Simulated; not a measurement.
# InGaTe2: further runs on a relaxed guess, part 2 of 3

The task, for InGaTe2: see whether it has a gap, which orbitals make up the states near it and how charge is shared, tighten the relaxation, compute its phonons and get its elastic tensor.

DFT PBE, scalar-relativistic, plane waves, PAW. The steps go on from the part before.

## (3) Tight relaxation for the response runs, on the response runs' mesh and smearing

The input, input.yaml:

```yaml
crystal:
  lattice:
    - [4.3438608, 0.0, 0.0]
    - [0.0, 4.3438608, 0.0]
    - [0.0, 0.0, 6.0879817]
  atoms:
    - { symbol: In, position: [0.0, 0.0, 0.0] }
    - { symbol: Ga, position: [0.5, 0.5, 0.5] }
    - { symbol: Te, position: [0.5, 0.5, 0.0] }
    - { symbol: Te, position: [0.0, 0.0, 0.5] }
basis:
  ecutwfc: 420
kpoints:
  mp_grid: { grid: [10, 10, 8] }
hamiltonian:
  xc: pbe
scf:
  occupations: { method: fermi_dirac, width: 0.15 }
output:
  forces: true
  stress: true
  eigenvalues: true
  write_density: true
  write_potential: true
  elf: true
  volumetric_format: npy
relax:
  adjacent_minimum: "off"
  f_tol: 0.001
  max_steps: 60
  cell: { stress_tol: 0.01 }
```

Started as:

```console
> dft run input.yaml --threads 1 --pin off --max-ram 3072MiB --backend cpu --events-out ev --progress --plain --runs-dir out
```

Output:

```text
Warning: RAYON_NUM_THREADS=1 ignored (pool sized by the plan → 1); use --threads N
band count auto-derived: 36 (N_el = 58.0; filled up to band 29; 35 by the electrons, moments and atoms)
Engine: dft, x86_64-unknown-linux-gnu
Pseudopotentials: kind: paw
Pseudopotential: In, paw, valence charge 13, recommended cutoff 420 eV (normal), In.paw
Pseudopotential: Ga, paw, valence charge 13, recommended cutoff 420 eV (normal), Ga.paw
Pseudopotential: Te, paw, valence charge 16, recommended cutoff 420 eV (normal), Te.paw
Functional definition: PBE
  parameter kappa = 0.804
  parameter beta = 0.06672455060314922
  exchange = pbe_x(kappa = kappa, mu = beta*pi^2/3)
  correlation = pbe_c(beta = beta)
Crystal: 4 atoms, lattice volume = 114.875 Å³
Basis set: ecut = 420 eV, 2253 PW (Γ), exchange–correlation on 60×60×90 points (8 copies of the dense FFT grid, shifted against one another)
Bands: 36, of which v1, the nominal top of the filled ones, is band 29 counted from 1 (28 counted from 0)
Symmetry: 16 space group operations
Space group: P4/mmm (ITA 123), of the structure as read, at distance tolerance 4.9e-5 Å
k-points: 105 of 800
Non-local potential: In, projectors of the file, l = 0: 2, l = 1: 2, l = 2: 2, l = 3: 2
Non-local potential: Ga, projectors of the file, l = 0: 2, l = 1: 2, l = 2: 3, l = 3: 1
Non-local potential: Te, projectors of the file, l = 0: 2, l = 1: 2, l = 2: 2, l = 3: 2
PAW form: soft (Blöchl's): semilocal exchange-correlation on the pseudo side does not see the compensation charge
PAW one-centre angular grid: In, 590 points (default); XC on 64 Gauss nodes
PAW one-centre angular grid: Ga, 590 points (default); XC on 64 Gauss nodes
PAW one-centre angular grid: Te, 590 points (default); XC on 64 Gauss nodes
Initial density: superposition of atomic densities (neutral atoms: chi_scale 0, normalization atom), corrected by the library's trained network
Initial wavefunctions: pseudopotential atomic-orbital guess
Functional: x = pbe(κ = 0.804, μ = 0.2195149727645171), c = pbe(β = 0.06672455060314922)
SCF iter   1: F=—  HF=-23341.812807 eV  |F-HF|=—  |Δ(HF+E_count)|=         —  Δρ=1.36e-3  dr2=4.05e-3  ethr=1.77e-3  ⟨swp⟩=6.4  Hψ=15578  notcnv=0  defer=20
preconditioner: auto → Kerker (q_TF=auto, 2.435 Å⁻¹)  [metal: Δε(μ)=0.027 eV  Ē_g=13.705 eV  σ=0.150 eV  W_gap=0.04  n_scr=28 (ndim 8)  ℏωp=21.4 eV  f_vac=0.010  D(μ)=1.73/eV (n_scr^D=6)]
SCF iter   2: F=—  HF=-23341.809705 eV  |F-HF|=—  |Δ(HF+E_count)|=   3.10e-3  Δρ=8.99e-4  dr2=1.85e-3  ethr=6.99e-6  ⟨swp⟩=2.1  Hψ=6882  notcnv=0  defer=3
SCF iter   3: F=—  HF=-23341.809630 eV  |F-HF|=—  |Δ(HF+E_count)|=   7.57e-5  Δρ=5.16e-4  dr2=2.20e-4  ethr=3.19e-6  ⟨swp⟩=2.0  Hψ=5790  notcnv=0  defer=3
SCF iter   4: F=—  HF=-23341.809506 eV  |F-HF|=—  |Δ(HF+E_count)|=   1.23e-4  Δρ=2.25e-4  dr2=3.82e-5  ethr=3.80e-7  ⟨swp⟩=2.0  Hψ=5789  notcnv=0  defer=3
SCF iter   5: F=—  HF=-23341.809451 eV  |F-HF|=—  |Δ(HF+E_count)|=   5.54e-5  Δρ=1.29e-4  dr2=1.27e-5  ethr=6.59e-8  ⟨swp⟩=2.7  Hψ=7139  notcnv=0  defer=3
SCF iter   6: F=—  HF=-23341.809453 eV  |F-HF|=—  |Δ(HF+E_count)|=   1.85e-6  Δρ=4.78e-5  dr2=2.46e-6  ethr=2.20e-8  ⟨swp⟩=2.0  Hψ=6821  notcnv=0  defer=3
SCF iter   7: F=—  HF=-23341.809452 eV  |F-HF|=—  |Δ(HF+E_count)|=   3.17e-7  Δρ=2.08e-5  dr2=4.70e-7  ethr=4.24e-9  ⟨swp⟩=2.0  Hψ=5689  notcnv=0  defer=3
SCF iter   8: F=-23341.809452 eV  HF=-23341.809452 eV  |F-HF|=2.38e-8  |Δ(HF+E_count)|=   1.08e-7  Δρ=3.82e-6  dr2=2.63e-8  ethr=1.72e-10  ⟨swp⟩=7.8  Hψ=26115  notcnv=0
SCF 1 converged in 8 iterations: F = -23341.809452 eV  dr2 = 2.63e-8
relax step   1: F+E_penalty+E_count = -23341.80945232 eV  Δ(F+E_penalty+E_count) = +0.000e0 eV  max|allowed force component| = 3.143e-29 eV/Å  Δτ_max = 0.0000 Å  P = +0.098 GPa  Ω = 114.875 Å³  (8 SCF iters, dr2 threshold 1.00e-7 eV, accepted)
Crystal: 4 atoms, lattice volume = 115.214 Å³
Basis set: ecut = 420 eV, 2277 PW (Γ), exchange–correlation on 60×60×90 points (8 copies of the dense FFT grid, shifted against one another)
Initial density: handed on by an earlier stage of this run
Initial wavefunctions: those handed on with the density
iter 1 solved again at ethr=8.33e-8 eV; its pass at ethr=3.10e-3 eV (dr2=4.83e-5 eV) is discarded
SCF iter   1: F=—  HF=-23341.809770 eV  |F-HF|=—  |Δ(HF+E_count)|=         —  Δρ=1.38e-4  dr2=2.96e-5  ethr=8.33e-8  ⟨swp⟩=3.0  Hψ=19163  notcnv=0
preconditioner: auto → Kerker (q_TF=auto, 2.433 Å⁻¹)  [metal: Δε(μ)=0.006 eV  Ē_g=13.687 eV  σ=0.150 eV  W_gap=0.01  n_scr=28 (ndim 8)  ℏωp=21.3 eV  f_vac=0.009  D(μ)=1.74/eV (n_scr^D=6)]
SCF iter   2: F=—  HF=-23341.809721 eV  |F-HF|=—  |Δ(HF+E_count)|=   4.91e-5  Δρ=8.64e-5  dr2=1.18e-5  ethr=5.10e-8  ⟨swp⟩=1.0  Hψ=3781  notcnv=0
SCF iter   3: F=—  HF=-23341.809720 eV  |F-HF|=—  |Δ(HF+E_count)|=   8.66e-7  Δρ=2.16e-5  dr2=6.85e-7  ethr=2.04e-8  ⟨swp⟩=2.0  Hψ=5399  notcnv=0
SCF iter   4: F=-23341.809720 eV  HF=-23341.809720 eV  |F-HF|=2.82e-9  |Δ(HF+E_count)|=   1.94e-7  Δρ=9.59e-6  dr2=1.67e-7  ethr=3.32e-10  ⟨swp⟩=10.9  Hψ=32477  notcnv=0
SCF 2 converged in 4 iterations: F = -23341.809720 eV  dr2 = 1.67e-7
relax step   2: F+E_penalty+E_count = -23341.80971980 eV  Δ(F+E_penalty+E_count) = -2.675e-4 eV  max|allowed force component| = 2.958e-30 eV/Å  Δτ_max = 0.0000 Å  P = -0.028 GPa  Ω = 115.214 Å³  energy of the carried Pulay correction = -7.138e-5 eV  (4 SCF iters, dr2 threshold 1.92e-7 eV, accepted)
Crystal: 4 atoms, lattice volume = 115.169 Å³
Basis set: ecut = 420 eV, 2261 PW (Γ), exchange–correlation on 60×60×90 points (8 copies of the dense FFT grid, shifted against one another)
iter 1 solved again at ethr=5.39e-8 eV; its pass at ethr=3.10e-3 eV (dr2=3.13e-5 eV) is discarded
SCF iter   1: F=—  HF=-23341.809889 eV  |F-HF|=—  |Δ(HF+E_count)|=         —  Δρ=1.17e-4  dr2=1.93e-5  ethr=5.39e-8  ⟨swp⟩=3.0  Hψ=19098  notcnv=0
preconditioner: auto → Kerker (q_TF=auto, 2.434 Å⁻¹)  [metal: Δε(μ)=0.021 eV  Ē_g=13.690 eV  σ=0.150 eV  W_gap=0.03  n_scr=28 (ndim 8)  ℏωp=21.3 eV  f_vac=0.009  D(μ)=1.74/eV (n_scr^D=6)]
SCF iter   2: F=—  HF=-23341.809846 eV  |F-HF|=—  |Δ(HF+E_count)|=   4.36e-5  Δρ=7.33e-5  dr2=7.58e-6  ethr=3.33e-8  ⟨swp⟩=1.0  Hψ=3780  notcnv=0
SCF iter   3: F=—  HF=-23341.809840 eV  |F-HF|=—  |Δ(HF+E_count)|=   5.84e-6  Δρ=9.56e-6  dr2=1.71e-7  ethr=1.31e-8  ⟨swp⟩=1.8  Hψ=3927  notcnv=0
SCF iter   4: F=—  HF=-23341.809840 eV  |F-HF|=—  |Δ(HF+E_count)|=   1.83e-8  Δρ=4.64e-6  dr2=3.49e-8  ethr=2.95e-10  ⟨swp⟩=2.0  Hψ=5731  notcnv=0
SCF iter   5: F=-23341.809840 eV  HF=-23341.809840 eV  |F-HF|=1.08e-8  |Δ(HF+E_count)|=   3.88e-9  Δρ=2.20e-6  dr2=6.77e-9  ethr=2.45e-11  ⟨swp⟩=8.8  Hψ=24517  notcnv=0
SCF 3 converged in 5 iterations: F = -23341.809840 eV  dr2 = 6.77e-9
relax step   3: F+E_penalty+E_count = -23341.80983995 eV  Δ(F+E_penalty+E_count) = -1.201e-4 eV  max|allowed force component| = 9.664e-30 eV/Å  Δτ_max = 0.0000 Å  P = -0.013 GPa  Ω = 115.169 Å³  energy of the carried Pulay correction = -6.221e-5 eV  (5 SCF iters, dr2 threshold 1.42e-8 eV, accepted)
Crystal: 4 atoms, lattice volume = 115.130 Å³
iter 1 solved again at ethr=3.80e-9 eV; its pass at ethr=3.10e-3 eV (dr2=2.20e-6 eV) is discarded
SCF iter   1: F=—  HF=-23341.809900 eV  |F-HF|=—  |Δ(HF+E_count)|=         —  Δρ=3.08e-5  dr2=1.30e-6  ethr=3.80e-9  ⟨swp⟩=3.0  Hψ=19088  notcnv=0
preconditioner: auto → Kerker (q_TF=auto, 2.434 Å⁻¹)  [metal: Δε(μ)=0.023 eV  Ē_g=13.691 eV  σ=0.150 eV  W_gap=0.04  n_scr=28 (ndim 8)  ℏωp=21.3 eV  f_vac=0.009  D(μ)=1.74/eV (n_scr^D=6)]
SCF iter   2: F=—  HF=-23341.809854 eV  |F-HF|=—  |Δ(HF+E_count)|=   4.56e-5  Δρ=1.89e-5  dr2=5.02e-7  ethr=2.24e-9  ⟨swp⟩=1.0  Hψ=3780  notcnv=0
SCF iter   3: F=—  HF=-23341.809854 eV  |F-HF|=—  |Δ(HF+E_count)|=   3.72e-8  Δρ=3.85e-6  dr2=1.86e-8  ethr=8.66e-10  ⟨swp⟩=2.4  Hψ=5446  notcnv=0
SCF iter   4: F=—  HF=-23341.809854 eV  |F-HF|=—  |Δ(HF+E_count)|=   9.10e-9  Δρ=2.01e-6  dr2=6.70e-9  ethr=3.21e-11  ⟨swp⟩=2.0  Hψ=5734  notcnv=0
SCF iter   5: F=-23341.809854 eV  HF=-23341.809854 eV  |F-HF|=6.18e-11  |Δ(HF+E_count)|=  2.44e-10  Δρ=6.65e-7  dr2=1.08e-9  ethr=2.25e-12  ⟨swp⟩=5.7  Hψ=21088  notcnv=0
SCF 4 converged in 5 iterations: F = -23341.809854 eV  dr2 = 1.08e-9
relax step   4: F+E_penalty+E_count = -23341.80985405 eV  Δ(F+E_penalty+E_count) = -1.410e-5 eV  max|allowed force component| = 5.305e-29 eV/Å  Δτ_max = 0.0000 Å  P = +0.000 GPa  Ω = 115.130 Å³  energy of the carried Pulay correction = -5.420e-5 eV  (5 SCF iters, dr2 threshold 1.30e-9 eV, accepted)
Initial wavefunctions: pseudopotential atomic-orbital guess (no wavefunctions were taken with the density)
iter 1 solved again at ethr=2.84e-7 eV; its pass at ethr=3.10e-3 eV (dr2=1.65e-4 eV) is discarded
SCF iter   1: F=—  HF=-23341.809829 eV  |F-HF|=—  |Δ(HF+E_count)|=         —  Δρ=8.23e-5  dr2=1.67e-7  ethr=2.84e-7  ⟨swp⟩=3.0  Hψ=25350  notcnv=0
preconditioner: auto → Kerker (q_TF=auto, 2.434 Å⁻¹)  [metal: Δε(μ)=0.023 eV  Ē_g=13.690 eV  σ=0.150 eV  W_gap=0.04  n_scr=28 (ndim 8)  ℏωp=21.3 eV  f_vac=0.009  D(μ)=1.74/eV (n_scr^D=6)]
SCF iter   2: F=—  HF=-23341.809876 eV  |F-HF|=—  |Δ(HF+E_count)|=   4.70e-5  Δρ=4.17e-5  dr2=4.39e-8  ethr=2.89e-10  ⟨swp⟩=2.5  Hψ=7036  notcnv=0
SCF iter   3: F=—  HF=-23341.809908 eV  |F-HF|=—  |Δ(HF+E_count)|=   3.21e-5  Δρ=1.98e-6  dr2=1.03e-9  ethr=7.58e-11  ⟨swp⟩=2.0  Hψ=5613  notcnv=0
SCF iter   4: F=—  HF=-23341.809908 eV  |F-HF|=—  |Δ(HF+E_count)|=   4.41e-8  Δρ=2.45e-7  dr2=1.31e-10  ethr=1.78e-12  ⟨swp⟩=2.0  Hψ=5802  notcnv=0
SCF iter   5: F=—  HF=-23341.809908 eV  |F-HF|=—  |Δ(HF+E_count)|=  9.46e-11  Δρ=1.81e-7  dr2=7.26e-11  ethr=1.00e-12  ⟨swp⟩=1.0  Hψ=3780  notcnv=0
SCF iter   6: F=—  HF=-23341.809908 eV  |F-HF|=—  |Δ(HF+E_count)|=  1.24e-10  Δρ=5.01e-8  dr2=4.91e-12  ethr=1.00e-12  ⟨swp⟩=1.0  Hψ=3780  notcnv=0
SCF iter   7: F=-23341.809908 eV  HF=-23341.809908 eV  |F-HF|=3.64e-12  |Δ(HF+E_count)|=  7.28e-12  Δρ=1.72e-8  dr2=5.28e-13  ethr=1.00e-12  ⟨swp⟩=6.1  Hψ=16145  notcnv=0
SCF 5 converged in 7 iterations: F = -23341.809908 eV  dr2 = 5.28e-13
relax step   5: F+E_penalty+E_count = -23341.80990845 eV  Δ(F+E_penalty+E_count) = -5.440e-5 eV  max|allowed force component| = 4.240e-29 eV/Å  Δτ_max = 0.0000 Å  P = +0.000 GPa  Ω = 115.130 Å³  stress off target by 3.53e-4 GPa  SCF on the basis re-selected at this cell (its energy is not comparable with the rows above)  (7 SCF iters)
basis re-selected at this cell: Δ(F+E_penalty+E_count) = -5.440e-5 eV, ΔP = -0.000 GPa vs the last step (what re-selecting the basis moved, of the pressure what is left beyond the Pulay correction that the steps carried, after the strain that the cell walked since its last selection, with what the two solves' SCF thresholds leave and, on support functions, any second-order correction that the steps lacked; it is no measure of the basis error at this ecutwfc). This SCF's stress stands 3.53e-4 GPa from its target on what of the cell is left free (relax.cell.stress_tol is 1.00e-2 GPa) and its largest allowed force component is 4.24e-29 eV/Å (relax.f_tol is 1.00e-3 eV/Å): within both
SCF converged after 7 iterations
Free energy (F): -23341.809908 eV
Harris-Foulkes:  -23341.809908 eV  (|F-HF|=3.64e-12)
Internal energy: -23341.683475 eV  (E = F + TS)
E sigma→0 (E₀):  -23341.746692 eV
Entropy (-TS):   -0.126433 eV (-31.608 meV/atom)
Fermi energy:    8.904304 eV
--- Per-component energies (eV) ---
  E_band       = -602.276714
  E_kinetic    = 715.802659
  E_local      = -5518.797986  (includes V_loc(G=0)·N_el)
  E_nonlocal   = 169.051222
  E_hartree    = 2932.057208
  E_xc         = -532.483573
  E_vxc        = -364.509359  (∫ρ·V_xc dr)
  E_paw        = -15464.462263  (= ΣΔE_a)
  E_vpaw       = -1467.937232  (= ΣTr[D̂ρ^β])
  E_aug_tail   = -0.000440  (compensation charges beyond the density's cutoff)
  E_ewald      = -5642.850302
  E_smearing   = -0.126433  (= −TS)
  E_closure    = -0.000000  (closes the sum)
  Σ components = -23341.809908   (vs F -23341.809908, Δ=0.00e0)
--- Forces (eV/Å), atoms counted from 1 ---
  atom   1  In    -0.00000000    -0.00000000     0.00000000
  atom   2  Ga     0.00000000     0.00000000     0.00000000
  atom   3  Te     0.00000000     0.00000000     0.00000000
  atom   4  Te    -0.00000000    -0.00000000     0.00000000
  max |Σ_I F_I| component: 1.33e-28 eV/Å
--- Stress (GPa, compression-positive) ---
        0.000353       0.000000       0.000000
        0.000000       0.000353       0.000000
        0.000000       0.000000       0.000051
  P = ⅓ Tr σ = 0.0003 GPa (0.003 kbar)
--- Band table (eV; the first three rows and the last of 105) ---
  k-point 0: bands = ["-27.9669", "-27.9639", "-27.9395", "-27.9395", "-27.9342", "-27.8519", "-27.8394", "-27.8394", "-27.8140", "-27.8131", "-5.9050", "-5.8114", "-5.8073", "-5.8041", "-5.8041", "-5.7995", "-5.7572", "-5.7530", "-5.7128", "-5.7128", "-3.4207", "-1.6934", "3.9802", "4.6815", "5.9502", "5.9502", "6.6437", "7.6166", "7.6572", "7.6572", "11.9691", "14.1195", "14.1195", "14.1926", "14.7591", "14.7591"]
  k-point 1: bands = ["-27.9669", "-27.9639", "-27.9395", "-27.9395", "-27.9342", "-27.8518", "-27.8394", "-27.8394", "-27.8140", "-27.8131", "-5.8991", "-5.8113", "-5.8072", "-5.8040", "-5.8040", "-5.8012", "-5.7573", "-5.7530", "-5.7132", "-5.7132", "-3.3764", "-1.7909", "3.8670", "5.0470", "5.9993", "5.9993", "6.1371", "7.5737", "7.5737", "8.2536", "12.0240", "13.3973", "14.0470", "14.0470", "14.4680", "15.0687"]
  k-point 2: bands = ["-27.9669", "-27.9639", "-27.9395", "-27.9395", "-27.9342", "-27.8518", "-27.8394", "-27.8394", "-27.8140", "-27.8131", "-5.8832", "-5.8111", "-5.8074", "-5.8071", "-5.8036", "-5.8036", "-5.7575", "-5.7532", "-5.7143", "-5.7143", "-3.2445", "-2.0460", "3.8167", "5.2821", "6.0280", "6.1417", "6.1417", "7.3512", "7.3512", "9.1813", "12.1164", "12.1886", "13.8902", "14.0449", "14.0449", "15.3234"]
  k-point 104: bands = ["-27.9675", "-27.9619", "-27.9398", "-27.9398", "-27.9334", "-27.8509", "-27.8397", "-27.8397", "-27.8138", "-27.8121", "-5.9060", "-5.8543", "-5.8223", "-5.8059", "-5.8059", "-5.7916", "-5.7701", "-5.7255", "-5.7255", "-5.7008", "-1.7106", "-1.6913", "3.2951", "3.5663", "4.6141", "4.6141", "4.9913", "4.9913", "9.0571", "9.6121", "11.4354", "11.7757", "14.5827", "14.5827", "14.7516", "14.7516"]
--- Relaxed structure (4 steps of the walk, 4 accepted, 1 SCFs on fresh bases) ---
  F+E_penalty+E_count = -23341.80990845 eV   max|allowed force component| = 4.240e-29 eV/Å   (the final SCF, on the basis selected at the relaxed cell)
  cell:  # Å, volume = 115.1298 Å³
    - [4.338451651472805, -2.420121713681384e-35, 0.0]
    - [-2.420121713681384e-35, 4.338451651472805, 0.0]
    - [0.0, 0.0, 6.116717371200698]
  atoms:
    - { symbol: In, position: [-6.1496236533262034e-37, 2.9090628943127253e-38, 0.0] }
    - { symbol: Ga, position: [0.49999999999999994, 0.49999999999999994, 0.49999999999999994] }
    - { symbol: Te, position: [0.49999999999999994, 0.49999999999999994, 0.0] }
    - { symbol: Te, position: [-2.0904661263782142e-37, 2.36784189071966e-38, 0.49999999999999994] }
```

Run time: 69 s. Hardware: 1 thread of Intel Xeon Gold 6455B (Sapphire Rapids), shared host; peak memory 0.66 GiB.

The steps of the relaxation:

```csv
step,energy from step 1 (eV/cell),largest force component (eV/Å),pressure (GPa),volume (Å³)
1,0.0000,0.0000,0.10,114.87
2,-0.0003,0.0000,-0.03,115.21
3,-0.0004,0.0000,-0.01,115.17
4,-0.0004,0.0000,0.00,115.13
5,-0.0005,0.0000,0.00,115.13
```

Step 1 is the start. Step 5 repeats the geometry before it on a plane-wave basis chosen anew for that cell, so its energy need not be comparable with the rows above.

|  | before | after | change |
| --- | --- | --- | --- |
| a (Å) | 4.344 | 4.338 | -0.1 % |
| b (Å) | 4.344 | 4.338 | -0.1 % |
| c (Å) | 6.088 | 6.117 | +0.5 % |
| volume (Å³/atom) | 28.72 | 28.78 | +0.2 % |
| shortest distance (Å) | 3.044 | 3.058 | +0.5 % |
| space group (0.01 Å) | P4/mmm | P4/mmm | same |

Forces and stress were held to the start's 16 operations: a distortion of lower symmetry was not tested.

Density in a lattice plane of the grid's cell (edges 4.34 and 6.12 Å, at 0.000 of the third edge), which holds In and Te.

Ten even steps from '0' (0.02 e/Å³) to '9' (16.92 e/Å³):
```
542000000000000024
110000000000000001
000000000000000000
000000000000000000
000000000000000000
000000000000000000
000000000000000000
210000000000000001
752000000000000025
974100000000000147
752000000000000025
210000000000000001
000000000000000000
000000000000000000
000000000000000000
000000000000000000
000000000000000000
110000000000000001
542000000000000024
763100000000000136
```
Columns run along the first of these edges and rows up along the second, over one cell in 18 and 20 even steps from the bottom left corner. Atoms in the plane (fractional): In at (1.00, 0.00), Te at (1.00, 0.50).

ELF in the same plane.

Ten even steps from ' ' (0.00) to '@' (0.63):
```
    ::==------::......::------==::  
::::====----::....  ....::----====::
====------::....      ....::------==
======----::..          ..::----====
######++==::..          ..::==++####
@@@@@@@@##++::..      ..::++##@@@@@@
%%%%%%@@@@%%++::      ::++%%@@@@%%%%
--==**%%@@@@##--..  ..--##@@@@%%**==
    --**%%@@%%==......==%%@@%%**--  
    ..++%%@@%%++::..::++%%@@%%++..  
    --**%%@@%%==......==%%@@%%**--  
--==**%%@@@@##--..  ..--##@@@@%%**==
%%%%%%@@@@%%++::      ::++%%@@@@%%%%
@@@@@@@@##++::..      ..::++##@@@@@@
######++==::..          ..::==++####
======----::..          ..::----====
====------::....      ....::------==
::::====----::....  ....::----====::
    ::==------::......::------==::  
    ..--==----::......::----==--..  
```
Columns run along the first of these edges and rows up along the second, over one cell in 18 and 20 even steps from the bottom left corner. Atoms in the plane (fractional): In at (1.00, 0.00), Te at (1.00, 0.50).

Both are smooth fields of the valence electrons: close to the nuclei they are not physical.

Maxima of ELF outside the ion cores: 0.66 on the Te–Ga line, 1.3 Å from Te; 0.65 on the Te–In line, 1.3 Å from Te; 0.62 beside Te, off the lines to its neighbours, 1.3 Å from Te.

## (4) Variant: mp_grid.grid [12, 12, 10], mixing.algorithm anderson, mixing.beta 0.3, mixing.ndim 16

input.yaml: that of step 3 with these lines changed.

```diff
@@ -13,3 +13,3 @@
 kpoints:
-  mp_grid: { grid: [10, 10, 8] }
+  mp_grid: { grid: [12, 12, 10] }
 hamiltonian:
@@ -18,10 +18,7 @@
   occupations: { method: fermi_dirac, width: 0.15 }
+  mixing: { algorithm: anderson, beta: 0.3, ndim: 16 }
 output:
   forces: true
+  eigenvalues: true
   stress: true
-  eigenvalues: true
-  write_density: true
-  write_potential: true
-  elf: true
-  volumetric_format: npy
 relax:
```

Started as:

```console
> dft run input.yaml --threads 1 --pin off --max-ram 3072MiB --backend cpu --events-out ev --progress --plain --runs-dir out
```

Output, shortened:

```text
Warning: RAYON_NUM_THREADS=1 ignored (pool sized by the plan → 1); use --threads N
band count auto-derived: 36 (N_el = 58.0; filled up to band 29; 35 by the electrons, moments and atoms)
[...]
[... 3 set-up lines as earlier in the session ...]
[...]
  F+E_penalty+E_count = -23341.81080507 eV   max|allowed force component| = 9.072e-30 eV/Å   (the final SCF, on the basis selected at the relaxed cell)
  cell:  # Å, volume = 115.1093 Å³
    - [4.338678909671572, 8.604877204200476e-35, 0.0]
    - [0.0, 4.338678909671572, 0.0]
    - [0.0, 0.0, 6.114984140996595]
  atoms:
    - { symbol: In, position: [1.4929190267373825e-36, -2.2357078566393222e-38, 0.0] }
    - { symbol: Ga, position: [0.5, 0.5, 0.5] }
    - { symbol: Te, position: [0.5, 0.5, 0.0] }
    - { symbol: Te, position: [-7.447127014381493e-37, 6.694438702646254e-38, 0.5] }
```

Wall time 1.7 min (1 thread of Intel Xeon Gold 6455B (Sapphire Rapids), shared host); peak memory 0.8 GiB.

| run | ending | energy change | pressure (GPa) | gap (eV) | force (eV/Å) | cycles | time |
| --- | --- | --- | --- | --- | --- | --- | --- |
| step 3 | converged | 0 | 0.0 | 0.00 | 0.00 | 29 | 69 s |
| variant | converged | -0.2 meV/atom | 0.0 | 0.00 | 0.00 | 34 | 1.7 min |

Changing the k-point mesh and mixing hardly moves the energy: -0.2 meV/atom.

(Continued in part 3 of 3.)
